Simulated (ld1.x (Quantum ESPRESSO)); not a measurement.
# Pseudopotential generation for Mn: PAW, PBEsol

Aim: build the potential from the settings below, then test how well it stands in for the atom: other configurations, scattering, ghost states and the plane-wave cutoff that it needs.

Method: ld1.x (Quantum ESPRESSO) 7.5, PBEsol, scalar-relativistic.

## Step 1: The atom and the settings

Typed settings, in words:

- element: manganese (Mn, Z = 25)
- type: PAW
- frozen core: [Ne] 3s2
- valence charge: 13
- reference configuration: 3p6 3d5 4s0 4p0 (charge +2)
- partial waves: 4s (bound, empty): rcut 1.50, rcutus 1.90 bohr; 4s channel at 0.15 Ry: rcut 1.50, rcutus 1.90 bohr; 3p (bound): rcut 1.45, rcutus 1.85 bohr; 4p (bound, empty): rcut 1.45, rcutus 1.85 bohr; 3d (bound): rcut 1.45, rcutus 2.00 bohr; 3d channel at -0.6 Ry: rcut 1.45, rcutus 2.00 bohr
- local potential: all-electron potential smoothed inside 1.60 bohr (lloc = -1)
- core correction: Bessel-smoothed model core inside 0.95 bohr
- augmentation charge: PSQ, radius 1.60 bohr

The outer shells as boxes (Hund's rule for the drawing; the calculation is spin-unpolarised):

```
[Ne] core
3s [↑↓]
3p [↑↓][↑↓][↑↓]
3d [↑ ][↑ ][↑ ][↑ ][↑ ]
4s [  ]
4p [  ][  ][  ]
```

## Step 2: Generation

File Mn.in:

```
 &input
   title='Mn', zed=25., rel=1, dft='PBESOL', iswitch=3,
   config='[Ar] 3d5 4s0 4p0',
   nld=3, rlderiv=2.20, eminld=-7.0, emaxld=5.0, deld=0.02
 /
 &inputp
   pseudotype=3, lpaw=.true., tm=.true., lloc=-1, rcloc=1.60,
   nlcc=.true., new_core_ps=.true., rcore=0.95,
   which_augfun='PSQ', rmatch_augfun=1.60,
   file_pseudopw='Mn.UPF', file_wfcaegen='ae.wfc', file_wfcncgen='nc.wfc', file_beta='beta', file_chi='chi', file_wfcusgen='us.wfc'
 /
6
4S  1  0   0.00   0.00  1.50  1.90  0.0
4S  1  0   0.00   0.15  1.50  1.90  0.0
3P  2  1   6.00   0.00  1.45  1.85  0.0
4P  3  1   0.00   0.00  1.45  1.85  0.0
3D  3  2   5.00   0.00  1.45  2.00  0.0
3D  3  2   0.00  -0.60  1.45  2.00  0.0
 &test
   configts(1)='3p6 3d5 4s0 4p0'
 /
```

On the command line:

```bash
ld1.x < Mn.in > Mn.out
```

What the program wrote to Mn.out (without the banner and most projector matrices):

```text
     Program LD1 v.7.5
     --------------------------- All-electron run ----------------------------

     Mn
     scalar relativistic calculation

     atomic number is 25.00
     dft =PBESOL   lsd =0 sic =0 latt =0  beta=0.20 tr2=1.0E-14
     Exchange-correlation= PBESOL
                           (   1   4  10   8   0   0   0)
     mesh =1187 r(mesh) = 100.09544 a.u. xmin = -7.00 dx = 0.01250
     1 Ry =  13.60569312 eV, c = 137.03599908

     n l     nl                  e(Ry)          e(Ha)          e(eV)
     1 0     1S 1( 2.00)      -473.3769      -236.6885     -6440.6214
     2 0     2S 1( 2.00)       -55.9052       -27.9526      -760.6292
     2 1     2P 1( 6.00)       -47.5772       -23.7886      -647.3203
     3 0     3S 1( 2.00)        -7.6011        -3.8005      -103.4177
     3 1     3P 1( 6.00)        -5.3119        -2.6560       -72.2724
     3 2     3D 1( 5.00)        -1.7846        -0.8923       -24.2806
     4 0     4S 1( 0.00)        -1.4131        -0.7065       -19.2261
     4 1     4P 1( 0.00)        -1.0049        -0.5025       -13.6724

     final scf error:  5.0E-15 reached in  28 iterations

     Etot =   -2312.571083 Ry,   -1156.285542 Ha,  -31464.132484 eV

     Ekin =    2337.880317 Ry,    1168.940158 Ha,   31808.482146 eV
     Encl =   -5493.334818 Ry,   -2746.667409 Ha,  -74740.627759 eV
     Eh   =     943.692638 Ry,     471.846319 Ha,   12839.592434 eV
     Exc  =    -100.809220 Ry,     -50.404610 Ha,   -1371.579306 eV

     normalization and overlap integrals

     s(1S/1S) =  1.000000  <r> =   0.0609  <r2> =    0.0050  r(max) =   0.0400
     s(2S/2S) =  1.000000  <r> =   0.2797  <r2> =    0.0924  r(max) =   0.2331
     s(2P/2P) =  1.000000  <r> =   0.2472  <r2> =    0.0752  r(max) =   0.1885
     s(3S/3S) =  1.000000  <r> =   0.8530  <r2> =    0.8400  r(max) =   0.7361
     s(3P/3P) =  1.000000  <r> =   0.9048  <r2> =    0.9651  r(max) =   0.7547
     s(3D/3D) =  1.000000  <r> =   1.1464  <r2> =    1.6981  r(max) =   0.7642
     s(4S/4S) =  1.000000  <r> =   2.5896  <r2> =    7.6046  r(max) =   2.2392
     s(4P/4P) =  1.000000  <r> =   3.0923  <r2> =   10.8834  r(max) =   2.6675

     ------------------------ End of All-electron run ------------------------

     --------------------- Generating PAW atomic setup --------------------

      Generating local potential from pseudized AE potential:
      Matching radius rcloc =   1.6000

      Local pseudo, rcloc= 1.618 Estimated cut-off energy=     8.93 Ry

      Computing core charge for nlcc:

       r > 0.96 : true rho core
      Core charge pseudized with two Bessel functions
      Integrated core pseudo-charge :   2.82
      Wfc-us  4S rcutus= 1.880  Estimated cut-off energy=    33.92 Ry
      Wfc-us  4S rcutus= 1.880  Estimated cut-off energy=    13.49 Ry
      Wfc-us  3P rcutus= 1.833  Estimated cut-off energy=    25.92 Ry
      Wfc-us  4P rcutus= 1.833  Estimated cut-off energy=    20.06 Ry
      Wfc-us  3D rcutus= 1.976  Estimated cut-off energy=    30.24 Ry
      Wfc-us  3D rcutus= 1.976  Estimated cut-off energy=    53.77 Ry

     Required augmentation: PSQ   radius:    1.600000

     Q pseudized with Bessel functions
     Expected ecutrho=     175.8809 due to l1=  2   l2=  2

     Estimated PAW energy = -225.076735 Ryd

     The PAW screened D coefficients
     2.45159    -0.86028     0.00000     0.00000     0.00000     0.00000
    -0.86028     0.54972     0.00000     0.00000     0.00000     0.00000
     0.00000     0.00000    -4.18056    -0.74141     0.00000     0.00000
     0.00000     0.00000    -0.74141     0.06716     0.00000     0.00000
     0.00000     0.00000     0.00000     0.00000    -1.77396    -0.98726
     0.00000     0.00000     0.00000     0.00000    -0.98726    -2.24695

     The PAW descreened D coefficients (US)
    -4.08404     3.42785     0.00000     0.00000     0.00000     0.00000
     3.42785     1.13580     0.00000     0.00000     0.00000     0.00000
     0.00000     0.00000     2.14857     1.25395     0.00000     0.00000
     0.00000     0.00000     1.25395     0.59913     0.00000     0.00000
     0.00000     0.00000     0.00000     0.00000     3.68602     1.63119
     0.00000     0.00000     0.00000     0.00000     1.63119    -8.07715

     ------------------- End of pseudopotential generation -------------------

     [... the all-electron block is printed once more ...]


     Computing logarithmic derivative in   2.19766

       Warning: n=1, l=0 expected 0 nodes, found 1
       Setting wfc to zero for this iteration
       (This warning will only be printed once per wavefunction)

       Zero norm: self consistency problem; state:  3 (l=  0, j=0.0)
     Computing logarithmic derivative in   2.19766
     Computing the partial wave expansion
     R is outside the sphere for l=    0 j= 0.00
     R is outside the sphere for l=    0 j= 0.00
     R is outside the sphere for l=    1 j= 0.00
     R is outside the sphere for l=    1 j= 0.00
     R is outside the sphere for l=    2 j= 0.00
     R is outside the sphere for l=    2 j= 0.00

     ---------------------- Testing the pseudopotential ----------------------

     Mn
     scalar relativistic calculation

     atomic number is 25.00   valence charge is 13.00
     dft = SLA  PW   PSX  PSC   lsd =0 sic =0 latt =0  beta=0.20 tr2=1.0E-14
     mesh =1187 r(mesh) = 100.09544 xmin = -7.00 dx = 0.01250

     n l     nl             e AE (Ry)        e PS (Ry)    De AE-PS (Ry)
     2 1     3P   1( 6.00)       -5.31193       -5.31193        0.00000
     3 2     3D   1( 5.00)       -1.78459       -1.78459        0.00000
     1 0     4S   1( 0.00)       -1.41309       -1.41309        0.00000
     3 1     4P   1( 0.00)       -1.00490       -1.00490       -0.00000

     eps = 5.6E-15  iter =  3

     Etot =   -2312.571083 Ry,   -1156.285542 Ha,  -31464.132484 eV
     Etotps =  -225.076733 Ry,    -112.538366 Ha,   -3062.324955 eV

     Ekin =     188.361020 Ry,      94.180510 Ha,    2562.782229 eV
     Encl =    -422.436291 Ry,    -211.218145 Ha,   -5747.538538 eV
     Ehrt =     109.807757 Ry,      54.903879 Ha,    1494.010648 eV
     Ecxc =    -100.809219 Ry,     -50.404609 Ha,   -1371.579294 eV
     (Ecc =      -3.767472 Ry,      -1.883736 Ha,     -51.259066 eV)

     ---------------------- End of pseudopotential test ----------------------
```

Wall time 0.96 s (1 thread of Neoverse-V2, shared host). This counts the later configuration tests of the new file too.

Partial waves on a coarse radial grid (AE all-electron, PS pseudo):

```tsv
r (bohr)	3p AE	3p PS
0.100	-0.5051	0.0171
0.200	-0.5044	0.0667
0.300	-0.0653	0.1437
0.400	0.4262	0.2402
0.500	0.8010	0.3466
0.600	1.0254	0.4526
0.700	1.1212	0.5481
0.800	1.1246	0.6248
0.900	1.0697	0.6767
1.000	0.9823	0.7006
1.100	0.8803	0.6966
1.200	0.7750	0.6674
1.300	0.6733	0.6181
1.400	0.5789	0.5554
1.500	0.4938	0.4863
1.600	0.4184	0.4170
1.700	0.3526	0.3526
1.800	0.2959	0.2959
1.900	0.2473	0.2473
2.000	0.2060	0.2060
2.100	0.1712	0.1712
2.200	0.1419	0.1419
2.300	0.1173	0.1173
2.400	0.0968	0.0968
2.500	0.0797	0.0797
2.600	0.0656	0.0656
```

## Step 3: Configuration tests

File Mn.test.in:

```
 &input
   title='Mn', zed=25., rel=1, dft='PBESOL', iswitch=2,
   config='[Ar] 3d5 4s0 4p0'
 /
 &test
   file_pseudo='Mn.UPF', nconf=8,
   configts(1)='3p6 3d5 4s0 4p0',
   configts(2)='3p6 3d5 4s2 4p0',
   configts(3)='3p6 3d5 4s1 4p0',
   configts(4)='3p6 3d4 4s0 4p0',
   configts(5)='3p6 3d6 4s1 4p0',
   configts(6)='3p5 3d5 4s2 4p0',
   configts(7)='3p6 3d4 4s2 4p1',
   configts(8)='3p6 3d5.5 4s1.5 4p0'
 /
```

On the command line:

```bash
ld1.x < Mn.test.in > Mn.test.out
```

Mn.test.out, the pseudopotential blocks, each with the warnings that came before it:

```text
     Warning: n=1, l=0 expected 0 nodes, found 1
     ---------------------- Testing the pseudopotential ----------------------

     Mn
     scalar relativistic calculation

     atomic number is 25.00   valence charge is 13.00
     dft =SLA  PW   PSX  PSC   lsd =0 sic =0 latt =0  beta=0.20 tr2=1.0E-14
     mesh =1187 r(mesh) = 100.09544 xmin = -7.00 dx = 0.01250

     n l     nl             e AE (Ry)        e PS (Ry)    De AE-PS (Ry)
     2 1     3P   1( 6.00)       -5.31193       -5.31193        0.00000
     3 2     3D   1( 5.00)       -1.78459       -1.78459        0.00000
     1 0     4S   1( 0.00)       -1.41309       -1.41309        0.00000
     3 1     4P   1( 0.00)       -1.00490       -1.00490       -0.00000

     eps = 5.7E-15  iter =  3

     Etot =   -2312.571083 Ry,   -1156.285542 Ha,  -31464.132484 eV
     Etotps =  -225.076733 Ry,    -112.538366 Ha,   -3062.324955 eV

     Ekin =     188.361020 Ry,      94.180510 Ha,    2562.782229 eV
     Encl =    -422.436291 Ry,    -211.218145 Ha,   -5747.538538 eV
     Ehrt =     109.807757 Ry,      54.903879 Ha,    1494.010648 eV
     Ecxc =    -100.809219 Ry,     -50.404609 Ha,   -1371.579294 eV
     (Ecc =      -3.767472 Ry,      -1.883736 Ha,     -51.259066 eV)

     ---------------------- End of pseudopotential test ----------------------
```

7 tests gave no usable energy difference (3p6 3d5 4s2 4p0; 3p6 3d5 4s1 4p0; 3p6 3d4 4s0 4p0; 3p6 3d6 4s1 4p0; others); the test run stopped with "negative rho".

## Step 4: Logarithmic derivatives

Taken from the files of the generation run. The phase is arctan(r·u′/u) with u = r·R, unwrapped, with energies in Ry. A pole is an energy at which the radial function vanishes at the test radius. The pseudo phase is shifted by a multiple of π to meet the all-electron one at the reference energy. Levels narrower than the energy grid can be missing from the poles. Left out: s, where the overlap operator is not positive , so their phases aren't trusted. The last column is the largest difference on the grid between −1 and +1 Ry.

| channel | radius (bohr) | reference (Ry) | poles AE | poles PS | window around the reference with phases within 0.05 rad (Ry) | largest difference near zero (rad) |
| --- | --- | --- | --- | --- | --- | --- |
| p | 2.20 | -1.00 | -5.23, 3.43 | -5.23, 4.05 | below 4.9 | 0.019 |
| d | 2.20 | -1.78 | -1.48 | -1.48, 4.91 | the whole range | 0.007 |

Phases (rad) along the scan:

```tsv
E (Ry)	p AE	p PS	d AE	d PS
-7.00	1.357	1.358	1.383	1.383
-6.48	1.336	1.338	1.374	1.374
-5.96	1.296	1.298	1.363	1.363
-5.44	0.774	0.781	1.351	1.350
-4.92	-1.735	-1.733	1.335	1.335
-4.40	-1.795	-1.793	1.315	1.315
-3.88	-1.832	-1.830	1.289	1.288
-3.36	-1.870	-1.868	1.248	1.248
-2.84	-1.918	-1.916	1.175	1.175
-2.32	-1.984	-1.982	0.956	0.955
-1.80	-2.087	-2.086	-1.040	-1.040
-1.28	-2.272	-2.272	-1.677	-1.678
-0.76	-2.660	-2.659	-1.823	-1.823
-0.24	-3.395	-3.385	-1.939	-1.939
0.28	-4.026	-4.008	-2.096	-2.097
0.80	-4.328	-4.309	-2.393	-2.400
1.32	-4.479	-4.460	-3.054	-3.084
1.84	-4.569	-4.548	-3.861	-3.898
2.36	-4.630	-4.606	-4.261	-4.287
2.88	-4.675	-4.648	-4.445	-4.465
3.40	-4.711	-4.681	-4.547	-4.564
3.92	-4.742	-4.707	-4.613	-4.629
4.44	-4.771	-4.729	-4.661	-4.677
4.96	-4.800	-4.749	-4.699	-4.716
```

## Step 5: Cutoff and ghost test in a Bessel basis

A separate test, outside the generator: the pseudo-atom's Hamiltonian at the reference potential is diagonalised in spherical Bessel functions j_l(qr) that vanish at 20 bohr, with q² up to the cutoff.

No cutoffs are read. The overlap operator is not positive in s (lowest eigenvalue -1.055), so the test is not defined there. The ghost test is not conclusive.

## Step 6: Results

```
                                                quantity                        value
                                                 cutoffs               not determined
                                            bound ghosts               not determined
                                     configuration tests  no usable energy difference
largest phase difference near zero energy, channels read                    0.019 rad
         lowest eigenvalue of the overlap (Bessel basis)                   -1.055 (s)
               density cutoff estimated by the generator                       176 Ry
```

**Reading.** The overlap operator is not positive definite in s, so a plane-wave run would break down once the basis is large enough. The test run broke off, so later configurations gave nothing; no test gave an energy difference. No cutoffs are read. Ghosts could not be judged. Near zero energy the phases of the channels with partial waves that could be evaluated agree within 0.019 rad.
